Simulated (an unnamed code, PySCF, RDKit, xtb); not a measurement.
# [CHBO2]−: from the formula to a structure, part 2 of 2

Task: start from the formula [CHBO2]− (charge -1, odd number of electrons), draw up candidate structures, narrow them down in stages, and characterise the one that lies lowest at 298.15 K.

xtb, the unnamed code and PySCF; isolated molecules. Earlier steps stand in the parts before.

**11. c120a at MP2/def2-TZVPPD**

input.yaml

```yaml
crystal:
  periodic: [false, false, false]
  atoms:
    - symbol: C
      position_ang: [-2.075887, -0.921625, -0.453766]
    - symbol: B
      position_ang: [-1.642753, -1.391810, 0.906896]
    - symbol: O
      position_ang: [-1.553483, -1.277846, -1.573232]
    - symbol: O
      position_ang: [-1.311124, -1.758871, 2.041091]
    - symbol: H
      position_ang: [-2.932044, -0.197320, -0.458497]
basis:
  gaussian:
    orbitals: def2-TZVPPD.json
magnetization:
  spin_polarized: true
  initial_magnetization: 1
correlation:
  method: mp2
  frozen_orbitals: {H: 0, O: 1, C: 1, B: 1}
total_charge: -1
```

The basis set def2-TZVPPD is read from a file made from the Basis Set Exchange's data (not shown).

Run with:

```bash
$ dft run input.yaml --threads 2 --pin off --max-ram 4350MiB --events-out events.jsonl --progress --plain --runs-dir runs
```

Standard output:

```text
Warning: RAYON_NUM_THREADS=2 ignored (pool sized by the plan → 2); use --threads N
Functional definition: HF
  name "HF"
  exchange = exact_x
  correlation = 0
1046 factors; integrals over basis functions are off by at most 1.2e-3 eV
mean field evaluation 1: about -5792.8990 eV, gradient 2.2e1 eV
mean field evaluation 2: about -5792.9012 eV, gradient 2.2e1 eV
mean field evaluation 4: about -5795.4025 eV, gradient 2.9e0 eV
mean field evaluation 8: about -5795.4914 eV, gradient 3.0e-1 eV
mean field evaluation 16: about -5792.4864 eV, gradient 2.9e0 eV
mean field -5795.49663885 eV, -212.9805731492 hartree, gradient 7.5e-6 eV, S^2 0.776634; 0 other end points of the search recorded, 0 dependent functions left out
4 core orbitals not correlated: weight in the atoms' cores, before any rotation towards them, 1.000 or more for the frozen orbitals, at most 0.000 for the correlated occupied ones
reference -5795.49663885 eV, -212.9805731492 hartree; 11, 10 occupied and 156, 157 virtual orbitals, 1046 factors
second order -19.46566249 eV of doubles, -0.00000000 eV of singles
Total energy: -5814.96230134 eV, -213.6959230514 hartree
```

Wall time 2.6 s (2 threads of Arm Neoverse V2, shared host).

**12. c074a at CCSD(T)/def2-SVPD**

input.yaml

```yaml
crystal:
  periodic: [false, false, false]
  atoms:
    - {symbol: C, position_ang: [-3.644412, -1.278772, -1.355116]}
    - {symbol: B, position_ang: [-2.205172, -1.035514, -0.642853]}
    - {symbol: O, position_ang: [-4.624599, -1.947912, -1.248008]}
    - {symbol: O, position_ang: [-1.139077, -1.648878, -1.001014]}
    - {symbol: H, position_ang: [-2.340839, -0.123651, 0.207128]}
basis:
  gaussian: {orbitals: def2-SVPD}
scf: {omitted_lower_state_checks: [cluster_reference]}
magnetization: {spin_polarized: true, initial_magnetization: 1}
total_charge: -1
correlation: {method: ccsd_t, frozen_orbitals: {H: 0, O: 1, C: 1, B: 1}}
```

Run with:

```bash
$ dft run input.yaml --threads 2 --pin off --max-ram 4350MiB --events-out events.jsonl --progress --plain --runs-dir runs
```

Standard output, cut to the lines that bear on the results:

```text
Warning: RAYON_NUM_THREADS=2 ignored (pool sized by the plan → 2); use --threads N
[... 2 set-up lines as earlier in the session ...]
[...]
924 factors; integrals over basis functions are off by at most 8.1e-4 eV
[...]
mean field -5788.62626443 eV, -212.7280915461 hartree, gradient 7.4e-6 eV, S^2 0.769315; 4 other end points of the search recorded, 0 dependent functions left out
4 core orbitals not correlated: weight in the atoms' cores, before any rotation towards them, 1.000 or more for the frozen orbitals, at most 0.000 for the correlated occupied ones
reference -5788.62626443 eV, -212.7280915461 hartree; 11, 10 occupied and 79, 80 virtual orbitals, 924 factors
second order -16.06235277 eV of doubles, -0.00000000 eV of singles
cycle   1  -15.75070992 eV  change    3.1e-1 eV  update   1.4e-1
[...]
cycle  16  -16.46747718 eV  change    1.9e-5 eV  update   2.2e-5
perturbative correction -0.65713014 eV, -0.0241490873 hartree
Total energy: -5805.75087175 eV, -213.3574092577 hartree
Checks for a lower state left out: cluster_reference
```

It took 14 s on 2 threads of Arm Neoverse V2, shared host; peak memory 0.72 GiB.

**13. The ranking**

Energies in kcal/mol from c120a; G adds the thermal terms to the CCSD(T)/def2-SVPD + MP2/def2-TZVPPD - MP2/def2-SVPD energy. The columns left of the relaxed level are at the tight-binding geometries.

| label | SMILES | spin | GFN2-xTB | HF/STO-3G | r2SCAN-D4/def2-SVPD | PBE0-D3(BJ)/def2-SVPD | HF/def2-SVPD | MP2/def2-SVPD | CCSD(T)/def2-SVPD + MP2/def2-TZVPPD - MP2/def2-SVPD | G | share at equilibrium | T1 |
| --- | --- | --- | --- | --- | --- | --- | --- | --- | --- | --- | --- | --- |
| c120a | O=C[B][O-] | doublet | 0.0 | 0.0 | 0.0 | 0.0 | 0.0 | 0.0 | 0.0 | 0.0 | 100.0 % | 0.022 |
| c074a | O=[C]B[O-] | doublet | 21.3 | 5.4 | 12.7 | 13.0 | 7.2 | 10.3 | 9.0 | 6.6 | < 0.1 % | 0.025 |
| c601a | [O-]B1[CH]O1 | doublet | 20.7 | 11.1 | 18.6 | 18.1 | 18.5 | 17.2 | 16.3 | 15.6 | < 0.1 % | 0.022 |

Lowest found: c120a, `O=C[B][O-]`, a doublet of point group Cs. Bond lengths: C1–B2 1.503 Å, C1–O3 1.286 Å, B2–O4 1.237 Å, C1–H5 1.121 Å. Angles: C1–B2–O4 178.4°, B2–C1–O3 125.8°, B2–C1–H5 115.2°, O3–C1–H5 119.0°.

```xyz
5

C    -2.0759   -0.9216   -0.4538
B    -1.6428   -1.3918    0.9069
O    -1.5535   -1.2778   -1.5732
O    -1.3111   -1.7589    2.0411
H    -2.9320   -0.1973   -0.4585
```

**14. Density, orbitals and dipole (PBE0/def2-TZVPD)**

input.yaml

```yaml
crystal:
  periodic: [false, false, false]
  atoms:
    - symbol: C
      position_ang: [-2.075887, -0.921625, -0.453766]
    - symbol: B
      position_ang: [-1.642753, -1.391810, 0.906896]
    - symbol: O
      position_ang: [-1.553483, -1.277846, -1.573232]
    - symbol: O
      position_ang: [-1.311124, -1.758871, 2.041091]
    - symbol: H
      position_ang: [-2.932044, -0.197320, -0.458497]
basis:
  gaussian:
    orbitals: def2-TZVPD
total_charge: -1
hamiltonian:
  xc: {name: PBE0}
magnetization:
  spin_polarized: true
  initial_magnetization: 1
output: {forces: true, orbitals: {seedname: orbitals}}
```

Run with:

```bash
$ dft run input.yaml --threads 2 --pin off --max-ram 4350MiB --events-out events.jsonl --progress --plain --runs-dir runs
```

Standard output, cut to the lines that bear on the results:

```text
Warning: RAYON_NUM_THREADS=2 ignored (pool sized by the plan → 2); use --threads N
[... 2 set-up lines as earlier in the session ...]
[...]
758 factors; their error is unknown
[...]
mean field -5820.62352814 eV, -213.9039692988 hartree, gradient 4.8e-5 eV, S^2 0.754886; 0 other end points of the search recorded, 0 dependent functions left out
[...]
reference -5820.62356405 eV, -213.9039706184 hartree; 15, 14 occupied and 148, 149 virtual orbitals, 758 factors
Total energy: -5820.62356405 eV, -213.9039706184 hartree
Atom 0 at    -2.075887    -0.921625    -0.453766 Å, force    -0.083934     0.073054    -0.027238 eV/Å
Atom 1 at    -1.642753    -1.391810     0.906896 Å, force     0.007423    -0.009078     0.036668 eV/Å
Atom 2 at    -1.553483    -1.277846    -1.573232 Å, force    -0.057059     0.037051     0.146576 eV/Å
Atom 3 at    -1.311124    -1.758871     2.041091 Å, force    -0.040481     0.046193    -0.156614 eV/Å
Atom 4 at    -2.932044    -0.197320    -0.458497 Å, force     0.174051    -0.147220     0.000608 eV/Å
Dipole moment:    -0.177201     0.139330     0.137538 e Å
```

Run time: 2.7 s. Hardware: 2 threads of Arm Neoverse V2, shared host.

**15. Frequencies after a tight-binding relaxation (GFN2-xTB)**

start.xyz

```xyz
5
c120a
C     -2.075887    -0.921625    -0.453766
B     -1.642753    -1.391810     0.906896
O     -1.553483    -1.277846    -1.573232
O     -1.311124    -1.758871     2.041091
H     -2.932044    -0.197320    -0.458497
```

Run with:

```bash
$ xtb start.xyz --gfn 2 --ohess tight --chrg -1 --uhf 1
```

Standard output, cut to the lines that bear on the results:

```text
* xtb version 6.7.1
[...]
          :  # basis functions                  17          :
[...]
          :  # electrons                        21          :
[...]
          :  Hamiltonian                  GFN2-xTB          :
[...]
          :  net charge                         -1          :
          :  unpaired electrons                  1          :
[...]
   *** convergence criteria satisfied after 12 iterations ***
[...]
   *** GEOMETRY OPTIMIZATION CONVERGED AFTER 10 ITERATIONS ***
[...]
   *** convergence criteria satisfied after 3 iterations ***
[...]
         ::                     SUMMARY                     ::
         :::::::::::::::::::::::::::::::::::::::::::::::::::::
         :: total energy             -12.202347788652 Eh    ::
         :: gradient norm              0.000054933814 Eh/a0 ::
         :: HOMO-LUMO gap              2.936684504140 eV    ::
         ::.................................................::
         :: SCC energy               -12.296005352628 Eh    ::
         :: -> isotropic ES            0.222429984320 Eh    ::
         :: -> anisotropic ES          0.006288276302 Eh    ::
         :: -> anisotropic XC         -0.002819732805 Eh    ::
         :: -> dispersion             -0.002296933373 Eh    ::
         :: repulsion energy           0.093657563976 Eh    ::
         :: add. restraining           0.000000000000 Eh    ::
         :: total charge              -1.000000000000 e     ::
         :::::::::::::::::::::::::::::::::::::::::::::::::::::
[...]
        11        1.0000           -0.0511767              -1.3926 (HOMO)
        12                          0.0567445               1.5441 (LUMO)
[...]
     #   Z          covCN         q      C6AA      α(0)
     1   6          2.679     0.001    27.978     8.656
     2   5          1.695     0.302    35.553    12.565
     3   8          0.855    -0.622    26.657     6.922
     4   8          0.789    -0.571    25.457     6.763
     5   1          0.918    -0.111     5.964     3.819
[...]
          | TOTAL ENERGY              -12.202347788652 Eh   |
          | TOTAL ENTHALPY            -12.175194476035 Eh   |
          | TOTAL FREE ENERGY         -12.206483174068 Eh   |
          | GRADIENT NORM               0.000054997746 Eh/α |
[...]
```

**16. Electronic excitations (TD-B3LYP/def2-SVPD)**

input.py

```python
from pyscf import gto, dft, tdscf

system = gto.M(
    atom=[
    ('C', (-2.075887, -0.921625, -0.453766)),
    ('B', (-1.642753, -1.391810, 0.906896)),
    ('O', (-1.553483, -1.277846, -1.573232)),
    ('O', (-1.311124, -1.758871, 2.041091)),
    ('H', (-2.932044, -0.197320, -0.458497)),
],
    spin=1,
    max_memory=3100,
    verbose=3,
    charge=-1,
    basis='def2-svpd',
)

mf = dft.UKS(system, xc='b3lyp')
mf = mf.density_fit(auxbasis='def2-universal-jkfit')
mf.grids.level = 2
mf.max_cycle = 100
mf.kernel()
if not mf.converged:
    mf = mf.newton().run(mf.mo_coeff, mf.mo_occ)

e_final = mf.e_tot
print('E = %.10f Eh' % e_final)

td = tdscf.TDA(mf)
td.nstates = 5
td.kernel()
td.analyze()
roots = td.e * 27.211386
osc = td.oscillator_strength()
print('state   eV      nm      f')
for i, (w, f) in enumerate(zip(roots, osc), 1):
    print('%3d %9.4f %8.1f %9.5f' % (i, w, 1239.842 / w, f))
```

Run with:

```bash
$ OMP_NUM_THREADS=2 python input.py
```

Standard output:

```text
WARN: HOMO -0.186760479464668 >= LUMO -0.186760479464667

converged SCF energy = -213.92319381929  <S^2> = 0.75397155  2S+1 = 2.0039676
E = -213.9231938193 Eh
Excitation energies (eV)
[1.98509112 2.74082118 2.84429504 3.58025306 4.09376552]

** Excitation energies and oscillator strengths **
state   eV      nm      f
  1    1.9851    624.6   0.00603
  2    2.7408    452.4   0.00009
  3    2.8443    435.9   0.00025
  4    3.5803    346.3   0.00282
  5    4.0938    302.9   0.00108
```

The roots found:

| excited state | energy (eV) | strength |
| --- | --- | --- |
| 1 | 1.985 | 0.0060 |
| 2 | 2.741 | 0.0001 |
| 3 | 2.844 | 0.0003 |
| 4 | 3.580 | 0.0028 |
| 5 | 4.094 | 0.0011 |

**17. One electron fewer at the same geometry (PBE0/def2-TZVPD)**

input.yaml

```yaml
crystal:
  periodic: [false, false, false]
  atoms:
    - {symbol: C, position_ang: [-2.075887, -0.921625, -0.453766]}
    - {symbol: B, position_ang: [-1.642753, -1.391810, 0.906896]}
    - {symbol: O, position_ang: [-1.553483, -1.277846, -1.573232]}
    - {symbol: O, position_ang: [-1.311124, -1.758871, 2.041091]}
    - {symbol: H, position_ang: [-2.932044, -0.197320, -0.458497]}
basis:
  gaussian:
    orbitals: def2-TZVPD
hamiltonian:
  xc: pbe0
```

Run with:

```bash
$ dft run input.yaml --threads 2 --pin off --max-ram 4350MiB --events-out events.jsonl --progress --plain --runs-dir runs
```

Standard output:

```text
Warning: RAYON_NUM_THREADS=2 ignored (pool sized by the plan → 2); use --threads N
[... 2 set-up lines as earlier in the session ...]
  parameter a = 0.25
  parameter kappa = 0.804
  parameter beta = 0.06672455060314922
  exchange = (1 - a)*pbe_x(kappa = kappa, mu = beta*pi^2/3) + a*exact_x
  correlation = pbe_c(beta = beta)
758 factors; their error is unknown
mean field evaluation 1: about -5812.5316 eV, gradient 6.2e1 eV
mean field evaluation 2: about -5779.0157 eV, gradient 1.4e2 eV
mean field evaluation 4: about -5818.9761 eV, gradient 9.0e0 eV
mean field evaluation 8: about -5819.1146 eV, gradient 2.2e-1 eV
mean field evaluation 16: about -5819.1256 eV, gradient 3.7e-5 eV
mean field -5819.12559832 eV, -213.8489213931 hartree, gradient 3.7e-5 eV, S^2 0.000000; 0 other end points of the search recorded, 0 dependent functions left out
reference -5819.12564021 eV, -213.8489229328 hartree; 14, 14 occupied and 149, 149 virtual orbitals, 758 factors
Total energy: -5819.12564021 eV, -213.8489229328 hartree
```

It took 1.4 s on 2 threads of Arm Neoverse V2, shared host.

Difference from the parent: 1.50 eV. Only this spin of the product was run; a higher spin can lie lower.

**18. The quartet at the same geometry (PBE0/def2-TZVPD)**

Edit input.yaml of step 17 so:

```diff
@@ -11,3 +11,7 @@
     orbitals: def2-TZVPD
+total_charge: -1
+magnetization:
+  spin_polarized: true
+  initial_magnetization: 3
 hamiltonian:
-  xc: pbe0
+  xc: {name: PBE0}
```

Run with:

```bash
$ dft run input.yaml --threads 2 --pin off --max-ram 4350MiB --events-out events.jsonl --progress --plain --runs-dir runs
```

Standard output, cut to the lines that bear on the results:

```text
Warning: RAYON_NUM_THREADS=2 ignored (pool sized by the plan → 2); use --threads N
[... 2 set-up lines as earlier in the session ...]
[...]
758 factors; their error is unknown
[...]
a density is far from that of the atoms, so the factors are made again for it
1085 factors; integrals over basis functions are off by at most 1.1e-3 eV
mean field -5816.67466014 eV, -213.7588510764 hartree, gradient 2.2e-5 eV, S^2 3.757680; 0 other end points of the search recorded, 0 dependent functions left out
reference -5816.67468776 eV, -213.7588520916 hartree; 16, 13 occupied and 147, 150 virtual orbitals, 1085 factors
Total energy: -5816.67468776 eV, -213.7588520916 hartree
```

Run time: 12 s. Hardware: 2 threads of Arm Neoverse V2, shared host.

It lies 3.95 eV above the doublet.

**19. Stability of the SCF solution (PBE0/def2-SVP)**

mol.xyz

```xyz
5

C     -2.075887    -0.921625    -0.453766
B     -1.642753    -1.391810     0.906896
O     -1.553483    -1.277846    -1.573232
O     -1.311124    -1.758871     2.041091
H     -2.932044    -0.197320    -0.458497
```

input.py

```python
from pyscf import gto, dft

system = gto.M(
    atom='mol.xyz',
    spin=1,
    charge=-1,
    basis='def2-svp',
    max_memory=3100,
    verbose=3,
)

mf = dft.UKS(system)
mf.xc = 'pbe0'
mf = mf.density_fit(auxbasis='def2-universal-jkfit')
mf.grids.level = 3
mf.max_cycle = 100
mf.kernel()
if not mf.converged:
    mf = mf.newton().run(mf.mo_coeff, mf.mo_occ)

etot = mf.e_tot
print('Final energy', etot)
mo_i, mo_e, stable_i, stable_e = mf.stability(internal=True, external=True, return_status=True)
print('stable: internal', stable_i, 'external', stable_e)
```

Run with:

```bash
$ OMP_NUM_THREADS=2 python input.py
```

Standard output:

```text
WARN: HOMO -0.18186094347672 >= LUMO -0.181860943476721

converged SCF energy = -213.638760248297  <S^2> = 0.75356983  2S+1 = 2.0035666
Final energy -213.63876024829727
<class 'pyscf.df.df_jk.DFUKS'> wavefunction is stable in the internal stability analysis
<class 'pyscf.df.df_jk.DFUKS'> wavefunction is stable in the real -> complex stability analysis
<class 'pyscf.df.df_jk.DFUKS'> wavefunction has an UHF/UKS -> GHF/GKS instability
stable: internal True external False
```

The stability test raises a flag; for an open shell a flag towards a general spinor solution can be the free rotation of the spin.

**20. Results**

This closing draws on all 2 parts.

```
                                                        quantity                                                                               value
                                          lowest structure found                                                             O=C[B][O-], doublet, Cs
                                                   next finalist                                       O=[C]B[O-], doublet, 6.6 kcal/mol higher in G
                       share at equilibrium, among the finalists                                                                             100.0 %
                                                          funnel  56 starts, 15 minima at GFN2-xTB, 5 screening runs, 2 rescued, 4 relaxed, 3 ranked
harmonic wavenumbers, lowest and highest (PBE0-D3(BJ)/def2-SVPD)                                                                   200 and 2830 cm⁻¹
                             rotational constants, same geometry                                                          2.177, 0.1406, 0.1321 cm⁻¹
            HOMO energy (highest over α and β) (PBE0/def2-TZVPD)                                                                             0.79 eV
             LUMO energy (lowest over α and β) (PBE0/def2-TZVPD)                                                                             3.73 eV
                          lowest excitation (TD-B3LYP/def2-SVPD)                                                                 1.99 eV (f = 0.006)
                                      vertical detachment energy                                                                             1.50 eV
                                   vertical quartet less doublet                                                                            +3.95 eV
```

What this shows: `O=C[B][O-]` comes out lowest. The margin of 6.6 kcal/mol over the next finalist is beyond the usual error of the last level; it says nothing of structures that weren't ranked. GFN2-xTB, HF/STO-3G, r2SCAN-D4/def2-SVPD, PBE0-D3(BJ)/def2-SVPD, HF/def2-SVPD and MP2/def2-SVPD already put its bonding pattern lowest among the structures in one piece. In an anion, excitations above the detachment energy lie in the continuum and hang on the basis, so they needn't be bound states. The stability test raises a flag; for an open shell a flag towards a general spinor solution can be the free rotation of the spin. Lowest found is not proven lowest: the search is finite, and each finalist counts with one conformer.
